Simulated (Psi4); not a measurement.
# B3LYP/def2-TZVP (density fitting) run of C3F6 (hexafluoropropylene)

What is the vertical ionisation energy of C3F6 (hexafluoropropylene) at B3LYP/def2-TZVP (density fitting)? 

Program for the calculation: Psi4 1.11.

## (1) The structure to begin with

C3F6: 9 atoms, total charge 0, spin state singlet. SMILES: `FC(F)=C(F)C(F)(F)F`. The shape is that of a PBE0-D4/def2-TZVP optimisation.

Bond lengths: F1–C2 1.301 Å, C2–F3 1.303 Å, C2–C4 1.326 Å, C4–F5 1.331 Å, C4–C6 1.496 Å, C6–F7 1.336 Å, C6–F8 1.336 Å, C6–F9 1.328 Å. Some angles: F1–C2–F3 112.0°, F1–C2–C4 125.6°, F3–C2–C4 122.4°, C2–C4–F5 119.2°, C2–C4–C6 127.4°, F5–C4–C6 113.4°, C4–C6–F7 110.5°, C4–C6–F8 110.5°, C4–C6–F9 111.9°, F7–C6–F8 107.1°.

## (2) Energy and gradient at B3LYP/def2-TZVP (density fitting)

Input file job.in:

```
memory 2200 mb

molecule {
  0 1
  F      2.023520    -0.271130     0.593250
  C      1.311770    -0.079850    -0.478440
  F      2.048190    -0.035240    -1.552840
  C     -0.006940     0.057990    -0.514960
  F     -0.607110     0.248910    -1.687470
  C     -0.955770     0.025720     0.641250
  F     -1.850240    -0.954150     0.485310
  F     -1.637730     1.171760     0.718770
  F     -0.325700    -0.164010     1.795120
  symmetry c1
}

set basis def2-TZVP
set puream true
set e_convergence 1e-09
set d_convergence 1e-08
set scf_type df
set dft_radial_points 99
set dft_spherical_points 590

e, wfn = gradient("b3lyp", return_wfn=True)
print_variables()
```

Run with:

```console
$ psi4 job.in job.out -n 1
```

job.out, cut to the lines that bear on the results:

```text
[...]
  Running in c1 symmetry.
[...]
  Nuclear repulsion =  512.614789638362709
[...]
  Multiplicity = 1
[...]
  Nalpha       = 36
  Nbeta        = 36
[...]
    Number of basis functions: 279
[...]
   @DF-RKS iter   1:  -713.48816883318841   -5.69095e-03   2.46294e-03 ADIIS/DIIS
[...]
   @DF-RKS iter  12:  -713.64029088858354   -4.77485e-12   3.90482e-09 DIIS
[...]
    Orbital Energies [Eh]
    ---------------------
    Doubly Occupied:
       1A    -24.766138     2A    -24.764301     3A    -24.743288
       4A    -24.738260     5A    -24.735952     6A    -24.735943
       7A    -10.457873     8A    -10.389669     9A    -10.306506
      10A     -1.349962    11A     -1.343177    12A     -1.285785
      13A     -1.274874    14A     -1.259150    15A     -1.252976
      16A     -0.851239    17A     -0.754722    18A     -0.687844
      19A     -0.651264    20A     -0.639708    21A     -0.625576
      22A     -0.617058    23A     -0.590192    24A     -0.579156
      25A     -0.514381    26A     -0.503458    27A     -0.498512
      28A     -0.495564    29A     -0.493279    30A     -0.487245
      31A     -0.478214    32A     -0.457076    33A     -0.455219
      34A     -0.438451    35A     -0.414862    36A     -0.297858
[...]
  @DF-RKS Final Energy:  -713.64029088858354
   => Energetics <=
    Nuclear Repulsion Energy =            512.6147896383627085
    One-Electron Energy =               -2008.7621318782080380
    Two-Electron Energy =                 846.4675917991875167
    DFT Exchange-Correlation Energy =     -63.9605404479257444
    Empirical Dispersion Energy =           0.0000000000000000
    VV10 Nonlocal Energy =                  0.0000000000000000
    Total Energy =                       -713.6402908885835359
[...]
 Multipole Moments:
 ------------------------------------------------------------------------------------
     Multipole            Electronic (a.u.)      Nuclear  (a.u.)        Total (a.u.)
 ------------------------------------------------------------------------------------
 L = 1.  Multiply by 2.5417464519 to convert [e a0] to [Debye]
 Dipole X            :          0.1856947            0.2371042            0.4227989
 Dipole Y            :         -0.0381775            0.0026219           -0.0355556
 Dipole Z            :          0.1743080           -0.2391986           -0.0648906
 Magnitude           :                                                    0.4292248
[...]
  -Total Gradient:
     Atom            X                  Y                   Z
    ------   -----------------  -----------------  -----------------
       1       -0.005117371912     0.001340719238    -0.007425205654
       2        0.006899855016    -0.000739913292     0.000354025736
       3       -0.005249826957    -0.000303545232     0.007535550124
       4       -0.003749890755     0.000934887451    -0.005001571715
       5        0.003957196957    -0.001254981926     0.007714094692
       6       -0.003808649939    -0.000153398497     0.004779885098
       7        0.006290888870     0.006812138914     0.000877558912
       8        0.004811431300    -0.007932375839    -0.000742794757
       9       -0.004055479316     0.001296926215    -0.008075275305
[...]
```

It took 75 s on 1 thread of AMD EPYC 7R43 (Zen 3), shared host; peak memory 1.5 GiB.

## (3) The doublet cation: the energy at UB3LYP/def2-TZVP (density fitting)

Input file job.json:

```json
{
 "schema_name": "qcschema_input",
 "schema_version": 1,
 "molecule": {
  "schema_name": "qcschema_molecule",
  "schema_version": 2,
  "symbols": ["F", "C", "F", "C", "F", "C", "F", "F", "F"],
  "geometry": [3.82389861, -0.51236144, 1.12108002, 2.47888604, -0.15089463, -0.90412057, 3.87051815, -0.06659395, -2.93444232, -0.0131147, 0.10958522, -0.97313337, -1.14727163, 0.47037173, -3.18885614, -1.80614354, 0.04860376, 1.21178688, -3.49644686, -1.80308218, 0.91710299, -3.09486117, 2.21430548, 1.35827845, -0.6154838, -0.30993398, 3.39228516],
  "molecular_charge": 1,
  "molecular_multiplicity": 2,
  "fix_symmetry": "c1"
 },
 "driver": "energy",
 "model": {
  "method": "b3lyp",
  "basis": "def2-TZVP"
 },
 "keywords": {
  "reference": "uks",
  "puream": true,
  "e_convergence": 1e-09,
  "d_convergence": 1e-08,
  "scf_type": "df",
  "dft_radial_points": 99,
  "dft_spherical_points": 590,
  "maxiter": 100,
  "scf_properties": ["WIBERG_LOWDIN_INDICES", "LOWDIN_CHARGES", "MAYER_INDICES"]
 }
}
```

Run with:

```console
$ psi4 --qcschema job.json -n 1 --memory 2200MB
```

stdout, cut to the lines that bear on the results:

```text
[...]
  Running in c1 symmetry.
[...]
  Nuclear repulsion =  512.614790003591224
[...]
  Multiplicity = 2
[...]
  Nalpha       = 36
  Nbeta        = 35
[...]
    Number of basis functions: 279
[...]
   @DF-UKS iter   1:  -713.15252128853763    3.29957e-01   2.01968e-03 DIIS/ADIIS
[...]
   @DF-UKS iter  15:  -713.24257602297098   -3.18323e-12   4.50468e-09 DIIS
[...]
   @S^2 Observed:                7.519087486E-01
[...]
  @DF-UKS Final Energy:  -713.24257602297098
   => Energetics <=
    Nuclear Repulsion Energy =            512.6147900035912244
    One-Electron Energy =               -1991.2208857798061672
    Two-Electron Energy =                 828.9650823592284041
    DFT Exchange-Correlation Energy =     -63.6015626059843839
    Empirical Dispersion Energy =           0.0000000000000000
    VV10 Nonlocal Energy =                  0.0000000000000000
    Total Energy =                       -713.2425760229709795
  UHF NO Occupations:
  HONO-2 :   34  A 1.9997481
  HONO-1 :   35  A 1.9996945
[...]
 Multipole Moments:
 ------------------------------------------------------------------------------------
     Multipole            Electronic (a.u.)      Nuclear  (a.u.)        Total (a.u.)
 ------------------------------------------------------------------------------------
 L = 1.  Multiply by 2.5417464519 to convert [e a0] to [Debye]
 Dipole X            :          1.0339547            0.2371042            1.2710589
 Dipole Y            :         -0.0351659            0.0026219           -0.0325439
 Dipole Z            :         -0.6275121           -0.2391986           -0.8667107
 Magnitude           :                                                    1.5387779
[...]
```

The result, in JSON:

```text
{
 "driver": "energy",
 "model": {
  "method": "b3lyp",
  "basis": "def2-TZVP"
 },
 "success": true,
 "return_result": -713.242576022971,
 "properties": {
  "calcinfo_nbasis": 279,
  "calcinfo_nmo": 279,
  "calcinfo_nalpha": 36,
  "calcinfo_nbeta": 35,
  "calcinfo_natom": 9,
  "nuclear_repulsion_energy": 512.6147900035912,
  "return_energy": -713.242576022971,
  "scf_one_electron_energy": -1991.2208857798062,
  "scf_two_electron_energy": 828.9650823592284,
  "scf_xc_energy": -63.601562605984384,
  "scf_dipole_moment": [1.271058946180985, -0.03254392939945303, -0.866710702314763],
  "scf_total_energy": -713.242576022971,
  "scf_iterations": 15
 }
}
```

It took 2.1 min on 1 thread of AMD EPYC 7R43 (Zen 3), shared host; peak memory 1.5 GiB.

## (4) What came out

Level: B3LYP/def2-TZVP (density fitting).

```
                                          quantity          value
                        singlet C3F6: total energy  -713.64029 Eh
                       singlet C3F6: dipole moment         1.09 D
                         singlet C3F6: HOMO energy       -8.11 eV
                         singlet C3F6: LUMO energy       -0.75 eV
                       singlet C3F6: HOMO–LUMO gap        7.35 eV
            singlet C3F6: largest force on an atom     0.479 eV/Å
                      doublet cation: total energy  -713.24258 Eh
doublet cation: HOMO energy (highest over α and β)      -16.52 eV
 doublet cation: LUMO energy (lowest over α and β)      -13.52 eV
                              doublet cation: ⟨S²⟩          0.752
vertical ionisation energy (to the doublet cation)      10.822 eV
```

**Reading.** The vertical ionisation energy comes to 10.82 eV (250 kcal/mol). The largest force (singlet C3F6) is 0.48 eV/Å: the shape isn't a stationary point for this species at this level. The negative HOMO energy of the first species, 8.11 eV, lies 2.72 eV below that difference.
